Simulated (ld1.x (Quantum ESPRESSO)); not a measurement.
# S: generating and testing an ultrasoft potential

Do these settings give a usable potential? It is generated, then checked for transferability, scattering, ghosts and hardness.

The numbers are computed with ld1.x (Quantum ESPRESSO) 7.5 (PBE, scalar-relativistic, spin-unpolarised reference atom).

## 1. Settings

Typed settings, in words:

```json
{
 "element": "sulfur (S, Z = 16)",
 "type": "ultrasoft",
 "frozen core": "[Ne]",
 "valence charge": "6",
 "reference configuration": "3s2 3p4",
 "partial waves": "3s (bound): rcut 1.05, rcutus 1.40 bohr; 3s channel at -0.75 Ry: rcut 1.05, rcutus 1.40 bohr; 3p (bound): rcut 0.85, rcutus 1.10 bohr; 3p channel at 0.45 Ry: rcut 0.85, rcutus 1.10 bohr; 3d channel at 0.2 Ry: rcut 1.20, rcutus 1.40 bohr",
 "local potential": "all-electron potential smoothed inside 1.20 bohr (lloc = -1)",
 "core correction": "not asked for",
 "augmentation charge": "PSQ, inside the norm-conserving radii"
}
```

The outer shells as boxes (Hund's rule for the drawing; the calculation is spin-unpolarised):

```
[Ne] core
3s [↑↓]
3p [↑↓][↑ ][↑ ]
```

## 2. Generation

File S.in:

```
 &input
   title='S', zed=16., rel=1, dft='PBE', iswitch=3,
   config='[Ne] 3s2 3p4 3d-2',
   nld=3, rlderiv=1.55, eminld=-3.0, emaxld=5.0, deld=0.02
 /
 &inputp
   pseudotype=3, tm=.true., lloc=-1, rcloc=1.20,
   nlcc=.false.,
   which_augfun='PSQ', rmatch_augfun_nc=.true.,
   file_pseudopw='S.UPF', file_wfcaegen='ae.wfc', file_wfcncgen='nc.wfc', file_beta='beta', file_chi='chi', file_wfcusgen='us.wfc'
 /
5
3S  1  0   2.00   0.00  1.05  1.40  0.0
3S  1  0   0.00  -0.75  1.05  1.40  0.0
3P  2  1   4.00   0.00  0.85  1.10  0.0
3P  2  1   0.00   0.45  0.85  1.10  0.0
3D  3  2  -2.00   0.20  1.20  1.40  0.0
 &test
   configts(1)='3s2 3p4'
 /
```

The run is started by

```sh
$ ld1.x < S.in > S.out
```

The output, S.out (without the banner and most projector matrices):

```text
     Program LD1 v.7.5

     !!!!!!!!!!!!!!!!!!! WARNING !!!!!!!!!!!!!!!!!!!!!!!
     Message from routine ld1_readin:
     US requires at least two energies per channel 3D
     !!!!!!!!!!!!!!!!!!!!!!!!!!!!!!!!!!!!!!!!!!!!!!!!!!!
     --------------------------- All-electron run ----------------------------

     S
     scalar relativistic calculation

     atomic number is 16.00
     dft =PBE   lsd =0 sic =0 latt =0  beta=0.20 tr2=1.0E-14
     Exchange-correlation= PBE
                           (   1   4   3   4   0   0   0)
     mesh =1151 r(mesh) =  99.72449 a.u. xmin = -7.00 dx = 0.01250
     1 Ry =  13.60569312 eV, c = 137.03599908

     n l     nl                  e(Ry)          e(Ha)          e(eV)
     1 0     1S 1( 2.00)      -176.8331       -88.4165     -2405.9365
     2 0     2S 1( 2.00)       -15.5603        -7.7802      -211.7088
     2 1     2P 1( 6.00)       -11.5030        -5.7515      -156.5061
     3 0     3S 1( 2.00)        -1.2683        -0.6342       -17.2564
     3 1     3P 1( 4.00)        -0.5151        -0.2576        -7.0088

     final scf error:  6.2E-15 reached in  25 iterations

     Etot =    -798.093270 Ry,    -399.046635 Ha,  -10858.612115 eV

     Ekin =     801.127734 Ry,     400.563867 Ha,   10899.898095 eV
     Encl =   -1902.852675 Ry,    -951.426337 Ha,  -25889.629551 eV
     Eh   =     354.564312 Ry,     177.282156 Ha,    4824.093217 eV
     Exc  =     -50.932640 Ry,     -25.466320 Ha,    -692.973876 eV

     normalization and overlap integrals

     s(1S/1S) =  1.000000  <r> =   0.0969  <r2> =    0.0126  r(max) =   0.0633
     s(2S/2S) =  1.000000  <r> =   0.4790  <r2> =    0.2731  r(max) =   0.3877
     s(2P/2P) =  1.000000  <r> =   0.4425  <r2> =    0.2449  r(max) =   0.3254
     s(3S/3S) =  1.000000  <r> =   1.6944  <r2> =    3.3424  r(max) =   1.4048
     s(3P/3P) =  1.000000  <r> =   2.0716  <r2> =    5.1763  r(max) =   1.6119

     ------------------------ End of All-electron run ------------------------

     --------------------- Generating US pseudopotential ---------------------

      Generating local potential from pseudized AE potential:
      Matching radius rcloc =   1.2000

      Local pseudo, rcloc= 1.194 Estimated cut-off energy=    16.83 Ry
      Wfc-us  3S rcutus= 1.387  Estimated cut-off energy=    22.93 Ry
      Wfc-us  3S rcutus= 1.387  Estimated cut-off energy=    23.70 Ry
      Wfc-us  3P rcutus= 1.108  Estimated cut-off energy=    56.76 Ry
      Wfc-us  3P rcutus= 1.108  Estimated cut-off energy=    57.90 Ry
      Wfc-us  3D rcutus= 1.387  Estimated cut-off energy=    55.33 Ry

     Q pseudized with Bessel functions
     Expected ecutrho=     445.7560 due to l1=  1   l2=  2

     ------------------- End of pseudopotential generation -------------------

     [... the all-electron block is printed once more ...]


     Computing logarithmic derivative in   1.54293
     Computing logarithmic derivative in   1.54293
     Computing the partial wave expansion
     R is outside the sphere for l=    0 j= 0.00
     R is outside the sphere for l=    0 j= 0.00
     R is outside the sphere for l=    1 j= 0.00
     R is outside the sphere for l=    1 j= 0.00
     R is outside the sphere for l=    2 j= 0.00

     ---------------------- Testing the pseudopotential ----------------------

     S
     scalar relativistic calculation

     atomic number is 16.00   valence charge is  6.00
     dft =PBE   lsd =0 sic =0 latt =0  beta=0.20 tr2=1.0E-14
     mesh =1151 r(mesh) =  99.72449 xmin = -7.00 dx = 0.01250

     n l     nl             e AE (Ry)        e PS (Ry)    De AE-PS (Ry)
     1 0     3S   1( 2.00)       -1.26832       -1.26833        0.00001
     2 1     3P   1( 4.00)       -0.51514       -0.51513       -0.00001

     eps = 8.6E-16  iter =  4

     Etot =    -798.093270 Ry,    -399.046635 Ha,  -10858.612115 eV
     Etotps =   -20.190018 Ry,     -10.095009 Ha,    -274.699186 eV

     Ekin =       7.023221 Ry,       3.511610 Ha,      95.555785 eV
     Encl =     -44.703170 Ry,     -22.351585 Ha,    -608.217610 eV
     Ehrt =      16.839252 Ry,       8.419626 Ha,     229.109701 eV
     Ecxc =      -4.289941 Ry,      -2.144971 Ha,     -58.367625 eV
     Epseu=       4.940620 Ry,       2.470310 Ha,      67.220563 eV

     ---------------------- End of pseudopotential test ----------------------
```

It took 1.3 s on 1 thread of Neoverse-V1, shared host. This counts the later configuration tests of the new file too.

All-electron and pseudo partial waves u(r) = r·R(r), from the program's wave files:

```csv
r (bohr),3p AE,3p PS
0.070,-0.0995,0.0013
0.140,-0.2345,0.0054
0.210,-0.3136,0.0130
0.280,-0.3283,0.0253
0.350,-0.2916,0.0435
0.420,-0.2205,0.0686
0.490,-0.1292,0.1015
0.560,-0.0284,0.1425
0.630,0.0741,0.1913
0.700,0.1734,0.2468
0.770,0.2662,0.3073
0.840,0.3507,0.3705
0.910,0.4261,0.4337
0.980,0.4923,0.4942
1.050,0.5494,0.5495
1.120,0.5976,0.5976
1.190,0.6372,0.6372
1.260,0.6689,0.6689
1.330,0.6931,0.6931
1.400,0.7108,0.7108
1.470,0.7224,0.7224
1.540,0.7288,0.7288
1.610,0.7307,0.7307
1.680,0.7285,0.7285
1.750,0.7229,0.7229
1.820,0.7144,0.7144
```

## 3. Transferability test

File S.test.in:

```
 &input
   title='S', zed=16., rel=1, dft='PBE', iswitch=2,
   config='[Ne] 3s2 3p4 3d-2'
 /
 &test
   file_pseudo='S.UPF', nconf=8,
   configts(1)='3s2 3p4',
   configts(2)='3s2 3p3',
   configts(3)='3s2 3p2',
   configts(4)='3s2 3p1',
   configts(5)='3s2 3p3.5',
   configts(6)='3s1 3p4',
   configts(7)='3s2 3p4.3',
   configts(8)='3s2 3p0'
 /
```

The run is started by

```sh
$ ld1.x < S.test.in > S.test.out
```

S.test.out, the pseudopotential blocks:

```text
     ---------------------- Testing the pseudopotential ----------------------

     S
     scalar relativistic calculation

     atomic number is 16.00   valence charge is  6.00
     dft =PBE   lsd =0 sic =0 latt =0  beta=0.20 tr2=1.0E-14
     mesh =1151 r(mesh) =  99.72449 xmin = -7.00 dx = 0.01250

     n l     nl             e AE (Ry)        e PS (Ry)    De AE-PS (Ry)
     1 0     3S   1( 2.00)       -1.26832       -1.26833        0.00001
     2 1     3P   1( 4.00)       -0.51514       -0.51513       -0.00001

     eps = 8.7E-16  iter =  4

     Etot =    -798.093271 Ry,    -399.046635 Ha,  -10858.612127 eV
     Etotps =   -20.190018 Ry,     -10.095009 Ha,    -274.699186 eV

     Ekin =       7.023221 Ry,       3.511610 Ha,      95.555785 eV
     Encl =     -44.703170 Ry,     -22.351585 Ha,    -608.217610 eV
     Ehrt =      16.839252 Ry,       8.419626 Ha,     229.109701 eV
     Ecxc =      -4.289941 Ry,      -2.144971 Ha,     -58.367625 eV
     Epseu=       4.940620 Ry,       2.470310 Ha,      67.220563 eV

     ---------------------- End of pseudopotential test ----------------------

     ---------------------- Testing the pseudopotential ----------------------

     S
     scalar relativistic calculation

     atomic number is 16.00   valence charge is  6.00
     dft =PBE   lsd =0 sic =0 latt =0  beta=0.20 tr2=1.0E-14
     mesh =1151 r(mesh) =  99.72449 xmin = -7.00 dx = 0.01250

     n l     nl             e AE (Ry)        e PS (Ry)    De AE-PS (Ry)
     1 0     3S   1( 2.00)       -2.03078       -2.03096        0.00018
     2 1     3P   1( 3.00)       -1.23448       -1.23462        0.00014

     eps = 7.5E-15  iter = 10

     Etot =    -797.228269 Ry,    -398.614134 Ha,  -10846.843171 eV
     Etotps =   -19.324951 Ry,      -9.662476 Ha,    -262.929356 eV
     dEtot_ae =       0.865002 Ry
     dEtot_ps =       0.865067 Ry,   Delta E=      -0.000064 Ry

     Ekin =       6.408127 Ry,       3.204064 Ha,      87.187016 eV
     Encl =     -39.527187 Ry,     -19.763593 Ha,    -537.794770 eV
     Ehrt =      12.617192 Ry,       6.308596 Ha,     171.665647 eV
     Ecxc =      -3.663105 Ry,      -1.831553 Ha,     -49.839087 eV
     Epseu=       4.840021 Ry,       2.420010 Ha,      65.851839 eV

     ---------------------- End of pseudopotential test ----------------------

     ---------------------- Testing the pseudopotential ----------------------

     S
     scalar relativistic calculation

     atomic number is 16.00   valence charge is  6.00
     dft =PBE   lsd =0 sic =0 latt =0  beta=0.20 tr2=1.0E-14
     mesh =1151 r(mesh) =  99.72449 xmin = -7.00 dx = 0.01250

     n l     nl             e AE (Ry)        e PS (Ry)    De AE-PS (Ry)
     1 0     3S   1( 2.00)       -2.89551       -2.89600        0.00049
     2 1     3P   1( 2.00)       -2.05644       -2.05680        0.00036

     eps = 2.7E-15  iter = 20

     Etot =    -795.590456 Ry,    -397.795228 Ha,  -10824.559602 eV
     Etotps =   -17.686971 Ry,      -8.843486 Ha,    -240.643506 eV
     dEtot_ae =       2.502814 Ry
     dEtot_ps =       2.503046 Ry,   Delta E=      -0.000232 Ry

     Ekin =       5.412103 Ry,       2.706052 Ha,      73.635415 eV
     Encl =     -33.355761 Ry,     -16.677880 Ha,    -453.828247 eV
     Ehrt =       8.624136 Ry,       4.312068 Ha,     117.337347 eV
     Ecxc =      -2.939869 Ry,      -1.469935 Ha,     -39.998958 eV
     Epseu=       4.572420 Ry,       2.286210 Ha,      62.210938 eV

     ---------------------- End of pseudopotential test ----------------------

     ---------------------- Testing the pseudopotential ----------------------

     S
     scalar relativistic calculation

     atomic number is 16.00   valence charge is  6.00
     dft =PBE   lsd =0 sic =0 latt =0  beta=0.20 tr2=1.0E-14
     mesh =1151 r(mesh) =  99.72449 xmin = -7.00 dx = 0.01250

     n l     nl             e AE (Ry)        e PS (Ry)    De AE-PS (Ry)
     1 0     3S   1( 2.00)       -3.83970       -3.84013        0.00042
     2 1     3P   1( 1.00)       -2.96012       -2.96032        0.00019

     eps = 1.3E-15  iter = 12

     Etot =    -793.088429 Ry,    -396.544214 Ha,  -10790.517782 eV
     Etotps =   -15.184488 Ry,      -7.592244 Ha,    -206.595490 eV
     dEtot_ae =       5.004842 Ry
     dEtot_ps =       5.005529 Ry,   Delta E=      -0.000687 Ry

     Ekin =       4.037347 Ry,       2.018673 Ha,      54.930902 eV
     Encl =     -26.311708 Ry,     -13.155854 Ha,    -357.989019 eV
     Ehrt =       5.157877 Ry,       2.578939 Ha,      70.176495 eV
     Ecxc =      -2.162095 Ry,      -1.081048 Ha,     -29.416808 eV
     Epseu=       4.094091 Ry,       2.047045 Ha,      55.702939 eV

     ---------------------- End of pseudopotential test ----------------------

     ---------------------- Testing the pseudopotential ----------------------

     S
     scalar relativistic calculation

     atomic number is 16.00   valence charge is  6.00
     dft =PBE   lsd =0 sic =0 latt =0  beta=0.20 tr2=1.0E-14
     mesh =1151 r(mesh) =  99.72449 xmin = -7.00 dx = 0.01250

     n l     nl             e AE (Ry)        e PS (Ry)    De AE-PS (Ry)
     1 0     3S   1( 2.00)       -1.63479       -1.63486        0.00008
     2 1     3P   1( 3.50)       -0.86020       -0.86025        0.00005

     eps = 2.4E-15  iter =  9

     Etot =    -797.750778 Ry,    -398.875389 Ha,  -10853.952278 eV
     Etotps =   -19.847509 Ry,      -9.923755 Ha,    -270.039119 eV
     dEtot_ae =       0.342493 Ry
     dEtot_ps =       0.342509 Ry,   Delta E=      -0.000016 Ry

     Ekin =       6.763533 Ry,       3.381767 Ha,      92.022557 eV
     Encl =     -42.250946 Ry,     -21.125473 Ha,    -574.853410 eV
     Ehrt =      14.723464 Ry,       7.361732 Ha,     200.322933 eV
     Ecxc =      -3.991707 Ry,      -1.995853 Ha,     -54.309938 eV
     Epseu=       4.908147 Ry,       2.454073 Ha,      66.778739 eV

     ---------------------- End of pseudopotential test ----------------------

     ---------------------- Testing the pseudopotential ----------------------

     S
     scalar relativistic calculation

     atomic number is 16.00   valence charge is  6.00
     dft =PBE   lsd =0 sic =0 latt =0  beta=0.20 tr2=1.0E-14
     mesh =1151 r(mesh) =  99.72449 xmin = -7.00 dx = 0.01250

     n l     nl             e AE (Ry)        e PS (Ry)    De AE-PS (Ry)
     1 0     3S   1( 1.00)       -2.07941       -2.07964        0.00023
     2 1     3P   1( 4.00)       -1.27665       -1.27681        0.00016

     eps = 1.1E-15  iter = 11

     Etot =    -796.428698 Ry,    -398.214349 Ha,  -10835.964466 eV
     Etotps =   -18.525506 Ry,      -9.262753 Ha,    -252.052345 eV
     dEtot_ae =       1.664572 Ry
     dEtot_ps =       1.664512 Ry,   Delta E=       0.000060 Ry

     Ekin =       7.208971 Ry,       3.604486 Ha,      98.083053 eV
     Encl =     -38.902618 Ry,     -19.451309 Ha,    -529.297075 eV
     Ehrt =      12.379691 Ry,       6.189846 Ha,     168.434278 eV
     Ecxc =      -3.600163 Ry,      -1.800081 Ha,     -48.982707 eV
     Epseu=       4.388612 Ry,       2.194306 Ha,      59.710106 eV

     ---------------------- End of pseudopotential test ----------------------

     ---------------------- Testing the pseudopotential ----------------------

     S
     scalar relativistic calculation

     atomic number is 16.00   valence charge is  6.00
     dft =PBE   lsd =0 sic =0 latt =0  beta=0.20 tr2=1.0E-14
     mesh =1151 r(mesh) =  99.72449 xmin = -7.00 dx = 0.01250

     n l     nl             e AE (Ry)        e PS (Ry)    De AE-PS (Ry)
     1 0     3S   1( 2.00)       -1.06534       -1.06533       -0.00001
     2 1     3P   1( 4.30)       -0.32453       -0.32450       -0.00002

     eps = 7.6E-15  iter =  6

     Etot =    -798.218869 Ry,    -399.109435 Ha,  -10860.320983 eV
     Etotps =   -20.315619 Ry,     -10.157809 Ha,    -276.408071 eV
     dEtot_ae =      -0.125599 Ry
     dEtot_ps =      -0.125601 Ry,   Delta E=       0.000002 Ry

     Ekin =       7.132684 Ry,       3.566342 Ha,      97.045106 eV
     Encl =     -46.028229 Ry,     -23.014115 Ha,    -626.245962 eV
     Ehrt =      18.084607 Ry,       9.042304 Ha,     246.053619 eV
     Ecxc =      -4.450613 Ry,      -2.225306 Ha,     -60.553673 eV
     Epseu=       4.945932 Ry,       2.472966 Ha,      67.292838 eV

     ---------------------- End of pseudopotential test ----------------------

     ---------------------- Testing the pseudopotential ----------------------

     S
     scalar relativistic calculation

     atomic number is 16.00   valence charge is  6.00
     dft =PBE   lsd =0 sic =0 latt =0  beta=0.20 tr2=1.0E-14
     mesh =1151 r(mesh) =  99.72449 xmin = -7.00 dx = 0.01250

     n l     nl             e AE (Ry)        e PS (Ry)    De AE-PS (Ry)
     1 0     3S   1( 2.00)       -4.84547       -4.84336       -0.00211
     2 1     3P   1( 0.00)       -3.92855       -3.92597       -0.00258

     eps = 1.1E-15  iter = 15

     Etot =    -789.648916 Ry,    -394.824458 Ha,  -10743.720824 eV
     Etotps =   -11.745587 Ry,      -5.872793 Ha,    -159.806851 eV
     dEtot_ae =       8.444355 Ry
     dEtot_ps =       8.444431 Ry,   Delta E=      -0.000076 Ry

     Ekin =       2.284806 Ry,       1.142403 Ha,      31.086363 eV
     Encl =     -18.471672 Ry,      -9.235836 Ha,    -251.319900 eV
     Ehrt =       2.443050 Ry,       1.221525 Ha,      33.239383 eV
     Ecxc =      -1.369810 Ry,      -0.684905 Ha,     -18.637218 eV
     Epseu=       3.368040 Ry,       1.684020 Ha,      45.824521 eV

     ---------------------- End of pseudopotential test ----------------------
```

Excitation and ionisation energies from 3s2 3p4, with the error of the potential.

| valence configuration | charge | ΔE all-electron (eV) | error AE − PS (meV) |
| --- | --- | --- | --- |
| 3s2 3p3 | +1 | 11.769 | -0.9 |
| 3s2 3p2 | +2 | 34.053 | -3.2 |
| 3s2 3p1 | +3 | 68.094 | -9.3 |
| 3s2 3p3.5 | +0.5 | 4.660 | -0.2 |
| 3s1 3p4 | +1 | 22.648 | +0.8 |
| 3s2 3p4.3 | -0.3 | -1.709 | 0.0 |
| 3s2 3p0 | +4 | 114.891 | -1.0 |

## 4. Does it scatter like the atom?

Taken from the files of the generation run. The phase is arctan(r·u′/u) with u = r·R, unwrapped, with energies in Ry. A pole is an energy at which the radial function vanishes at the test radius. The pseudo phase is shifted by a multiple of π to meet the all-electron one at the reference energy. Levels narrower than the energy grid can be missing from the poles. The last column is the largest difference on the grid between −1 and +1 Ry.

| channel | radius (bohr) | reference (Ry) | poles AE | poles PS | window around the reference with phases within 0.05 rad (Ry) | largest difference near zero (rad) |
| --- | --- | --- | --- | --- | --- | --- |
| s | 1.54 | -1.27 | 4.00 | 3.91 | the whole range | 0.000 |
| p | 1.54 | -0.52 | none | none | the whole range | 0.000 |
| d | 1.54 | 0.20 | none | none | the whole range | 0.001 |

Phases (rad) along the scan:

```csv
E (Ry),d AE,d PS,s AE,s PS
-3.00,1.210,1.211,0.829,0.829
-2.52,1.182,1.183,0.648,0.648
-2.04,1.148,1.148,0.369,0.369
-1.56,1.103,1.103,-0.030,-0.030
-1.08,1.044,1.045,-0.469,-0.469
-0.60,0.963,0.963,-0.814,-0.814
-0.12,0.843,0.843,-1.043,-1.043
0.36,0.656,0.656,-1.192,-1.192
0.84,0.352,0.353,-1.294,-1.294
1.32,-0.100,-0.096,-1.367,-1.368
1.80,-0.582,-0.576,-1.422,-1.423
2.28,-0.933,-0.925,-1.466,-1.467
2.76,-1.151,-1.142,-1.501,-1.503
3.24,-1.289,-1.280,-1.531,-1.534
3.72,-1.384,-1.374,-1.557,-1.561
4.20,-1.453,-1.442,-1.580,-1.585
4.68,-1.506,-1.494,-1.601,-1.609
```

## 5. Plane-wave convergence, by spherical Bessel functions

A separate test, outside the generator: the pseudo-atom's Hamiltonian at the reference potential is diagonalised in spherical Bessel functions j_l(qr) that vanish at 20 bohr, with q² up to the cutoff.

All-electron valence levels (Ry): 3s -1.2683, 3p -0.5151. The lowest levels of each channel (Ry) by cutoff; the last column sums, over occupied levels, occupation times the distance from the level at 400 Ry. A positive value at high cutoff is not a bound level.

```csv
cutoff (Ry),s #1,p #1,p #2,d #1,f #1,Σ f·Δε (mRy)
8,-1.2361,-0.5042,0.0312,0.0706,0.1174,108.5
15,-1.2612,-0.5209,0.0305,0.0704,0.1174,37.3
21,-1.2677,-0.5210,0.0305,0.0703,0.1174,24.7
35,-1.2681,-0.5248,0.0302,0.0703,0.1174,38.9
45,-1.2683,-3.0069,-0.5146,0.0702,0.1174,2.4
50,-1.2683,-3.8491,-0.5150,0.0702,0.1174,1.0
60,-1.2683,-4.8140,-0.5150,0.0702,0.1174,0.7
400,-1.2684,-5.3516,-0.5152,0.0702,0.1174,0.0
```

The sum stays within 10 mRy from 45 Ry and within 1 mRy from 50 Ry. The sum leaves out empty levels, which can need more. Ghost test: ghost state, bound below the all-electron valence or empty levels of the same l: p at -72.8 eV.

## 6. Outcome

| quantity | value |
| --- | --- |
| cutoffs for 10 and 1 mRy, occupied levels | 45 Ry and 50 Ry |
| bound ghosts | p at -72.81 eV |
| largest test error (AE − PS) | -9.3 meV, for 3s2 3p1 |
| largest phase difference near zero energy, channels read | 0.001 rad |
| lowest eigenvalue of the overlap (Bessel basis) | 0.454 (s) |
| density cutoff estimated by the generator | 446 Ry |

**Reading.** A bound ghost (p) makes it unfit for use: electrons can fall into a state that the atom doesn't have. By total energies transferability is good: the largest error is 9.3 meV on 68.1 eV, for 3s2 3p1. Atomic tests can pass in spite of a ghost, since they solve only for the levels asked. It counts as of middling hardness, with 45 Ry needed at the looser tolerance. The slowest occupied level is 3p: taken alone it needs 45 Ry to come within 1 mRy, against 21 Ry for 3s. Near zero energy the phases of the channels with partial waves agree within 0.001 rad. All of this concerns the isolated atom, not yet a solid.
